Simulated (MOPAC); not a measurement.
# PM6-D3H4 run of Si2N2H8 (SMILES N[SiH](N)[SiH3])

What is the adiabatic ionisation energy of Si2N2H8 at PM6-D3H4? 

The results are computed with MOPAC 23.2.5.

2 further runs of the same task are left out: 2 set aside as unsound or not needed.

### Step 1. Starting point

Si2N2H8 has 12 atoms, charge 0, and is taken as a singlet. SMILES: `N[SiH](N)[SiH3]`. All atoms were displaced at random from a relaxed shape. The run starts from this shape.

Bond lengths: N1–Si2 1.719 Å, Si2–N3 1.718 Å, Si2–Si4 2.357 Å, N1–H5 1.024 Å, N1–H6 0.976 Å, Si2–H7 1.504 Å, N3–H8 1.003 Å, N3–H9 1.000 Å, Si4–H10 1.506 Å, Si4–H11 1.476 Å, Si4–H12 1.492 Å. Some angles: N1–Si2–N3 107.2°, N1–Si2–Si4 116.0°, N3–Si2–Si4 105.9°, N1–Si2–H7 103.4°, N3–Si2–H7 115.9°, Si4–Si2–H7 108.9°, Si2–N1–H5 118.6°, Si2–N1–H6 122.3°, Si2–N3–H8 120.3°, Si2–N3–H9 120.7°.

### Step 2. A structure relaxation at PM6-D3H4

Contents of h8n2si2.mop:

```
DISP CYCLES=300 SINGLET MULLIK GNORM=0.02 EF PRECISE PM6-D3H4 AUX(PRECISION=6) THREADS=1
PM6-D3H4 optimise

N -1.142088 1 1.465785 1 -0.397879 1
Si 0.278258 1 0.534235 1 -0.133802 1
N 0.680982 1 0.683055 1 1.529929 1
Si 0.088764 1 -1.777887 1 -0.548376 1
H -1.261116 1 1.932267 1 -1.301285 1
H -1.992467 1 1.253346 1 0.030773 1
H 1.266038 1 1.122819 1 -1.103667 1
H 1.227006 1 -0.025227 1 1.983119 1
H 0.800046 1 1.583988 1 1.947247 1
H -0.031237 1 -2.028183 1 -2.028836 1
H -1.119168 1 -2.322887 1 0.102085 1
H 1.263450 1 -2.536614 1 -0.028131 1
```

Launch:

```bash
$ mopac h8n2si2.mop
```

h8n2si2.out:

```text
MOPAC v23.2.5
PM6-D3H4 CALCULATION RESULTS
[...]
 *  GNORM      - EXIT WHEN GRADIENT NORM DROPS BELOW 0.020
[...]
           Empirical Formula: H8 N2 Si2  =    12 atoms
      MOLECULAR POINT GROUP   :   C1
[...]
 CYCLE:     1 TIME:   0.016 TIME LEFT:  2.00D  GRAD.:    77.816 HEAT: -7.950212
[...]
 CYCLE:    98 TIME:   0.008 TIME LEFT:  2.00D  GRAD.:     0.020 HEAT: -19.38422
[...]
     SCF FIELD WAS ACHIEVED
[...]
                              SUM =        -19.38422 KCAL/MOL = FINAL HEAT OF FORMATION
          TOTAL ENERGY            =       -615.05075 EV
          ELECTRONIC ENERGY       =      -2053.09282 EV
          CORE-CORE REPULSION     =       1438.04207 EV
          COSMO AREA              =        134.84 SQUARE ANGSTROMS
          COSMO VOLUME            =        128.09 CUBIC ANGSTROMS
          GRADIENT NORM           =          0.01972          =       0.00569 PER ATOM
          IONIZATION POTENTIAL    =          8.240052 EV
          HOMO LUMO ENERGIES (EV) =         -8.240 -0.016
          NO. OF FILLED LEVELS    =         13
          MOLECULAR WEIGHT        =         92.2476         POINT GROUP:  Cs
[...]
                             CARTESIAN COORDINATES
   1    N       -1.209579671     1.294874307    -0.545994089
   2   Si        0.206766582     0.445283876    -0.052462672
   3    N        0.829963999     0.673736896     1.538416955
   4   Si        0.074038836    -1.617859949    -0.536325920
   5    H       -1.178664329     2.080805433    -1.201458599
   6    H       -2.145319043     1.152075953    -0.164687555
   7    H        1.280625146     0.906712826    -0.966130109
   8    H        0.364493867     0.387572074     2.400307117
   9    H        1.682646276     1.209544636     1.723084829
  10    H       -0.228416285    -1.733444371    -2.010449054
  11    H       -0.911074119    -2.498321190     0.183970382
  12    H        1.439593340    -2.228762403    -0.335802857
[...]
              NET ATOMIC CHARGES AND DIPOLE CONTRIBUTIONS
  ATOM NO.   TYPE          CHARGE      No. of ELECS.   s-Pop       p-Pop       d-Pop
    1          N          -0.601055        5.6011     1.49392     4.10713
    2         Si           0.225506        3.7745     1.10105     1.57502     1.09842
    3          N          -0.601049        5.6010     1.49391     4.10714
    4         Si           0.057117        3.9429     1.24789     2.23038     0.46461
    5          H           0.248838        0.7512     0.75116
    6          H           0.243303        0.7567     0.75670
    7          H          -0.003346        1.0033     1.00335
    8          H           0.243324        0.7567     0.75668
    9          H           0.248828        0.7512     0.75117
   10          H          -0.014628        1.0146     1.01463
   11          H          -0.032481        1.0325     1.03248
   12          H          -0.014355        1.0144     1.01435
 DIPOLE           X         Y         Z       TOTAL
 POINT-CHG.    -0.100     0.738     0.318     0.810
 HYBRID        -0.867     1.265     1.225     1.963
 SUM           -0.967     2.003     1.544     2.707
[...]
 * JOB ENDED NORMALLY *
[...]
```

Wall time 0.86 s (1 thread of Arm Neoverse N1, shared host).

The path in brief:

```
step  energy from the first frame kept (eV)  largest force (eV/Å)
   0                                 0.0000                1.6636
   4                                -0.3062                1.3785
   8                                -0.3885                0.1867
  12                                -0.4122                0.0793
  16                                -0.4191                0.0839
  20                                -0.4273                0.0800
  24                                -0.4306                0.0416
  28                                -0.4322                0.0394
  32                                -0.4359                0.1031
  36                                -0.4466                0.3858
  40                                -0.4597                0.1751
  44                                -0.4726                0.1844
  48                                -0.4791                0.0648
  52                                -0.4849                0.0663
  56                                -0.4906                0.0436
  60                                -0.4928                0.0401
  64                                -0.4946                0.0319
  68                                -0.4955                0.0250
  72                                -0.4956                0.0098
  76                                -0.4957                0.0089
  80                                -0.4958                0.0107
  84                                -0.4958                0.0022
  88                                -0.4958                0.0011
  92                                -0.4958                0.0014
  96                                -0.4958                0.0006
  97                                -0.4958                0.0006
```

After the run. Bond lengths: N1–Si2 1.724 Å, Si2–N3 1.724 Å, Si2–Si4 2.123 Å, N1–H5 1.024 Å, N1–H6 1.020 Å, Si2–H7 1.484 Å, N3–H8 1.020 Å, N3–H9 1.024 Å, Si4–H10 1.509 Å, Si4–H11 1.505 Å, Si4–H12 1.509 Å. Some angles: N1–Si2–N3 119.7°, N1–Si2–Si4 111.2°, N3–Si2–Si4 111.2°, N1–Si2–H7 105.4°, N3–Si2–H7 105.4°, Si4–Si2–H7 102.0°, Si2–N1–H5 122.5°, Si2–N1–H6 125.3°, Si2–N3–H8 125.3°, Si2–N3–H9 122.5°.

### Step 3. The doublet cation: a geometry optimisation at PM6-D3H4

Contents of calc.mop:

```
CHARGE=1 DOUBLET CYCLES=300 DISP UHF GNORM=0.05 PM6-D3H4 AUX(PRECISION=9) THREADS=1
job H8N2Si2

N     -1.209580 1     1.294874 1    -0.545994 1
Si     0.206767 1     0.445284 1    -0.052463 1
N      0.829964 1     0.673737 1     1.538417 1
Si     0.074039 1    -1.617860 1    -0.536326 1
H     -1.178664 1     2.080805 1    -1.201459 1
H     -2.145319 1     1.152076 1    -0.164688 1
H      1.280625 1     0.906713 1    -0.966130 1
H      0.364494 1     0.387572 1     2.400307 1
H      1.682646 1     1.209545 1     1.723085 1
H     -0.228416 1    -1.733444 1    -2.010449 1
H     -0.911074 1    -2.498321 1     0.183970 1
H      1.439593 1    -2.228762 1    -0.335803 1
```

Launch:

```bash
$ mopac calc.mop
```

calc.out, shortened:

```text
MOPAC v23.2.5
PM6-D3H4 CALCULATION RESULTS
[...]
 *  GNORM      - EXIT WHEN GRADIENT NORM DROPS BELOW 0.050
[...]
           Empirical Formula: H8 N2 Si2  =    12 atoms
      MOLECULAR POINT GROUP   :   Cs
[...]
 CYCLE:     1 TIME:   0.023 TIME LEFT:  2.00D  GRAD.:    73.815 HEAT:  167.0818
[...]
 CYCLE:    70 TIME:   0.016 TIME LEFT:  2.00D  GRAD.:     0.041 HEAT:  153.5026
[...]
     SCF FIELD WAS ACHIEVED
[...]
                              SUM =        153.50265 KCAL/MOL = FINAL HEAT OF FORMATION
          TOTAL ENERGY            =       -607.54554 EV
          ELECTRONIC ENERGY       =      -2069.00226 EV
          CORE-CORE REPULSION     =       1461.45672 EV
          COSMO AREA              =        132.36 SQUARE ANGSTROMS
          COSMO VOLUME            =        125.35 CUBIC ANGSTROMS
          GRADIENT NORM           =          0.04076          =       0.01177 PER ATOM
          IONIZATION POTENTIAL    =         11.987195 EV
          ALPHA SOMO LUMO (EV)    =        -11.987 -5.116
          BETA  SOMO LUMO (EV)    =        -14.497 -6.014
          NO. OF ALPHA ELECTRONS  =         13
          NO. OF BETA  ELECTRONS  =         12
          MOLECULAR WEIGHT        =         92.2476         POINT GROUP:  Cs
[...]
                             CARTESIAN COORDINATES
[...]
              NET ATOMIC CHARGES AND DIPOLE CONTRIBUTIONS
  ATOM NO.   TYPE          CHARGE      No. of ELECS.   s-Pop       p-Pop       d-Pop
    1          N          -0.590734        5.5907     1.49610     4.09463
    2         Si           0.594518        3.4055     0.97155     1.23018     1.20376
    3          N          -0.590749        5.5907     1.49612     4.09463
    4         Si           0.544838        3.4552     1.13545     1.69127     0.62845
    5          H           0.281074        0.7189     0.71893
    6          H           0.277781        0.7222     0.72222
    7          H           0.011500        0.9885     0.98850
    8          H           0.277796        0.7222     0.72220
    9          H           0.281065        0.7189     0.71893
   10          H          -0.039025        1.0390     1.03903
   11          H          -0.009058        1.0091     1.00906
   12          H          -0.039006        1.0390     1.03901
 DIPOLE           X         Y         Z       TOTAL
[...]
                    (S**2)  =    0.757758
[...]
 * JOB ENDED NORMALLY *
[...]
```

It took 0.72 s on 1 thread of Arm Neoverse N1, shared host.

The path in brief:

```
step  energy from the first frame kept (eV)  largest force (eV/Å)
   0                                 0.0000                1.6660
   3                                -0.2062                1.8952
   6                                -0.3405                0.7553
   9                                -0.4948                0.5690
  12                                -0.5384                0.2783
  15                                -0.5701                0.1202
  18                                -0.5755                0.0834
  21                                -0.5804                0.0920
  24                                -0.5849                0.0475
  27                                -0.5863                0.0299
  30                                -0.5870                0.0299
  33                                -0.5875                0.0277
  36                                -0.5878                0.0210
  39                                -0.5882                0.0204
  42                                -0.5884                0.0100
  45                                -0.5886                0.0092
  48                                -0.5887                0.0096
  51                                -0.5888                0.0042
  54                                -0.5888                0.0033
  57                                -0.5888                0.0054
  60                                -0.5888                0.0039
  63                                -0.5888                0.0030
  66                                -0.5888                0.0014
  69                                -0.5888                0.0007
```

After the run. Bond lengths: N1–Si2 1.693 Å, Si2–N3 1.693 Å, Si2–Si4 2.001 Å, N1–H5 1.037 Å, N1–H6 1.033 Å, Si2–H7 1.547 Å, N3–H8 1.033 Å, N3–H9 1.037 Å, Si4–H10 1.481 Å, Si4–H11 1.524 Å, Si4–H12 1.481 Å. Some angles: N1–Si2–N3 126.9°, N1–Si2–Si4 113.3°, N3–Si2–Si4 113.2°, N1–Si2–H7 110.9°, N3–Si2–H7 111.0°, Si4–Si2–H7 65.0°, Si2–N1–H5 123.8°, Si2–N1–H6 125.6°, Si2–N3–H8 125.6°, Si2–N3–H9 123.8°.

### Step 4. Summary of results

Level: PM6-D3H4.

| quantity | value |
| --- | --- |
| run 1, PM6-D3H4: total energy at the end | -22.60270 Eh |
| run 1, PM6-D3H4: dipole moment | 2.71 D |
| run 1, PM6-D3H4: HOMO energy | -8.24 eV |
| run 1, PM6-D3H4: LUMO energy | -0.02 eV |
| run 1, PM6-D3H4: HOMO–LUMO gap | 8.22 eV |
| run 1, PM6-D3H4: dispersion energy | -3.66 kJ/mol |
| run 1, PM6-D3H4: heat of formation | -19.4 kcal/mol |
| doublet cation: total energy at the end | -22.32689 Eh |
| doublet cation: HOMO energy (over α and β) | -11.99 eV |
| doublet cation: LUMO energy (over α and β) | -6.01 eV |
| doublet cation: dispersion energy | -4.28 kJ/mol |
| doublet cation: heat of formation | 153.5 kcal/mol |
| doublet cation: ⟨S²⟩ | 0.758 |
| adiabatic ionisation energy (to the doublet cation, no zero-point term) | 7.497 eV |

The adiabatic ionisation energy (to the doublet cation, no zero-point term) is 7.50 eV (173 kcal/mol). The optimisation (run 1, PM6-D3H4) took 97 steps and changed the energy by -0.496 eV. The optimisation (doublet cation) took 69 steps and changed the energy by -0.589 eV.
